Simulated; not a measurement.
# C6H7N (1-cyclopentenecarbonitrile): MP2/6-31G(d) (spherical functions)

Aim: the energy change on altering one bond length of C6H7N (1-cyclopentenecarbonitrile) at MP2/6-31G* (spherical functions), from 2 runs. 

The results are computed with an electronic-structure code.

38 further runs of the same task are left out: 38 set aside as unsound or not needed. Runs told in other sessions of the task aren't counted.

### Step 1. The structure to begin with

C6H7N has 14 atoms, charge 0, and is taken as a singlet. SMILES: `N#CC1=CCCC1`. Geometry: relaxed at PBE0-D4/def2-TZVP. This is one conformer, not always the lowest.

Bond lengths: N1–C2 1.153 Å, C2–C3 1.418 Å, C3–C4 1.335 Å, C4–C5 1.494 Å, C5–C6 1.537 Å, C3–C7 1.508 Å, C6–C7 1.536 Å, C4–H8 1.083 Å, C5–H9 1.093 Å, C5–H10 1.098 Å, C6–H11 1.092 Å, C6–H12 1.090 Å, C7–H13 1.092 Å, C7–H14 1.096 Å. Some angles: N1–C2–C3 178.2°, C2–C3–C4 125.2°, C2–C3–C7 122.7°, C4–C3–C7 112.1°, C3–C4–C5 111.5°, C4–C5–C6 103.3°, C5–C6–C7 105.7°, C3–C7–C6 102.4°, C3–C4–H8 124.4°, C5–C4–H8 124.0°.

### Step 2. A single-point energy at MP2/6-31G(d) (spherical functions)

job.yaml

```yaml
crystal:
  periodic: [false, false, false]
  atoms:
    - symbol: N
      position_ang: [-2.784540, -1.158910, 1.980690]
    - symbol: C
      position_ang: [-1.876520, -0.851440, 1.340520]
    - symbol: C
      position_ang: [-0.769580, -0.430920, 0.559820]
    - symbol: C
      position_ang: [0.062540, -1.243800, -0.095510]
    - symbol: C
      position_ang: [1.155860, -0.480100, -0.769560]
    - symbol: C
      position_ang: [0.660610, 0.974080, -0.709850]
    - symbol: C
      position_ang: [-0.364610, 1.016320, 0.432900]
    - symbol: H
      position_ang: [-0.016590, -2.323870, -0.104290]
    - symbol: H
      position_ang: [1.343980, -0.824430, -1.789770]
    - symbol: H
      position_ang: [2.095820, -0.620230, -0.219900]
    - symbol: H
      position_ang: [0.160840, 1.220660, -1.649340]
    - symbol: H
      position_ang: [1.470280, 1.691410, -0.573410]
    - symbol: H
      position_ang: [-1.212850, 1.670460, 0.221800]
    - symbol: H
      position_ang: [0.074790, 1.360770, 1.375890]
basis:
  gaussian:
    orbitals: 6-31G_st_-spherical.json
correlation:
  method: mp2
  frozen_orbitals: {C: 1, H: 0, "N": 1}
accuracy: high
```

The basis set 6-31G* is read from a file made from the Basis Set Exchange's data (not shown).

On the command line:

```console
$ dft run job.yaml --threads 1 --pin off --max-ram 3480MiB --events-out events.jsonl --progress --plain --runs-dir runs
```

The log of the run:

```text
Warning: RAYON_NUM_THREADS=1 ignored (pool sized by the plan → 1); use --threads N
Functional definition: HF
  name "HF"
  exchange = exact_x
  correlation = 0
2797 factors; integrals over basis functions are off by at most 4.3e-9 eV
mean field evaluation 1: about -7770.5540 eV, gradient 3.7e1 eV
mean field evaluation 2: about -7770.5565 eV, gradient 3.7e1 eV
mean field evaluation 4: about -7774.5387 eV, gradient 6.4e0 eV
mean field evaluation 8: about -7774.6665 eV, gradient 1.2e-1 eV
mean field -7774.66653625 eV, -285.7137253489 hartree, gradient 4.9e-8 eV, S^2 0.000000; 0 other end points of the search recorded, 0 dependent functions left out; unrestricted orbitals would lower it
mean field evaluation 16: about -7774.6822 eV, gradient 2.5e-1 eV
7 core orbitals not correlated: weight in the atoms' cores, before any rotation towards them, 1.000 or more for the frozen orbitals, at most 0.000 for the correlated occupied ones
reference -7774.66653625 eV, -285.7137253489 hartree; 18, 18 occupied and 87, 87 virtual orbitals, 2797 factors
second order -24.70885243 eV of doubles, -0.00000000 eV of singles
Total energy: -7799.37538868 eV, -286.6217589274 hartree
```

Wall time 9.9 s (1 thread of Arm Neoverse V2, shared host); peak memory 0.41 GiB.

### Step 3. The distorted shape, same level

molecule.yaml

```yaml
crystal:
  periodic: [false, false, false]
  atoms:
    - {symbol: N, position_ang: [-2.689584, 0.137173, 1.991226]}
    - {symbol: C, position_ang: [-1.781564, 0.444643, 1.351056]}
    - {symbol: C, position_ang: [-0.674624, 0.865163, 0.570356]}
    - {symbol: C, position_ang: [0.157496, 0.052283, -0.084974]}
    - {symbol: C, position_ang: [1.250816, 0.815983, -0.759024]}
    - {symbol: C, position_ang: [0.755566, 2.270163, -0.699314]}
    - {symbol: C, position_ang: [-0.269654, 2.312403, 0.443436]}
    - {symbol: H, position_ang: [-0.016590, -2.323870, -0.104290]}
    - {symbol: H, position_ang: [1.438936, 0.471653, -1.779234]}
    - {symbol: H, position_ang: [2.190776, 0.675853, -0.209364]}
    - {symbol: H, position_ang: [0.255796, 2.516743, -1.638804]}
    - {symbol: H, position_ang: [1.565236, 2.987493, -0.562874]}
    - {symbol: H, position_ang: [-1.117894, 2.966543, 0.232336]}
    - {symbol: H, position_ang: [0.169746, 2.656853, 1.386426]}
basis:
  gaussian:
    orbitals: 6-31G_st_-spherical.json
correlation:
  method: mp2
  frozen_orbitals: {C: 1, H: 0, "N": 1}
accuracy: high
```

The basis set 6-31G* is read from a file made from the Basis Set Exchange's data (not shown).

On the command line:

```console
$ dft run molecule.yaml --threads 1 --pin off --max-ram 3480MiB --events-out events.jsonl --progress --plain --runs-dir runs
```

The log of the run, cut to the lines that bear on the results:

```text
Warning: RAYON_NUM_THREADS=1 ignored (pool sized by the plan → 1); use --threads N
Functional definition: HF
  name "HF"
[...]
2803 factors; integrals over basis functions are off by at most 3.8e-9 eV
[...]
mean field -7768.49620553 eV, -285.4869698773 hartree, gradient 2.7e-8 eV, S^2 0.000000; 0 other end points of the search recorded, 0 dependent functions left out; unrestricted orbitals would lower it
[...]
unrestricted determinant -7770.78156917 eV, -285.5709554422 hartree, S^2 1.3108
7 core orbitals not correlated: weight in the atoms' cores, before any rotation towards them, 1.000 or more for the frozen orbitals, at most 0.000 for the correlated occupied ones
reference -7768.49620553 eV, -285.4869698773 hartree; 18, 18 occupied and 87, 87 virtual orbitals, 2803 factors
second order -25.82999340 eV of doubles, -0.00000000 eV of singles
Total energy: -7794.32619893 eV, -286.4362046265 hartree
```

It took 15 s on 1 thread of Arm Neoverse V2, shared host; peak memory 0.46 GiB.

### Step 4. Results

At MP2/6-31G* (spherical functions), 7 core orbitals frozen:

| quantity | value |
| --- | --- |
| first shape: total energy | -286.62176 Eh |
| first shape: correlation energy (7 core orbitals frozen) | -908.0 mEh |
| distorted shape: total energy | -286.43620 Eh |
| distorted shape: correlation energy (7 core orbitals frozen) | -949.2 mEh |
| energy change with the C4–H8 bond stretched from 1.083 to 2.383 Å | 5.049 eV |

One bond (distorted shape) is far stretched, which a spin-restricted single reference describes badly; perturbation theory on it can break down and give far too much correlation. With the C4–H8 bond stretched from 1.083 to 2.383 Å the energy rises by 5.05 eV (487 kJ/mol). The first shape isn't relaxed at this level, so the change isn't measured from a minimum. A restricted reference can't describe the breaking bond well at this length. The restricted solution (first shape) is unstable to spin breaking: an unrestricted one lies lower. The restricted solution (distorted shape) is unstable to spin breaking: an unrestricted one lies lower.
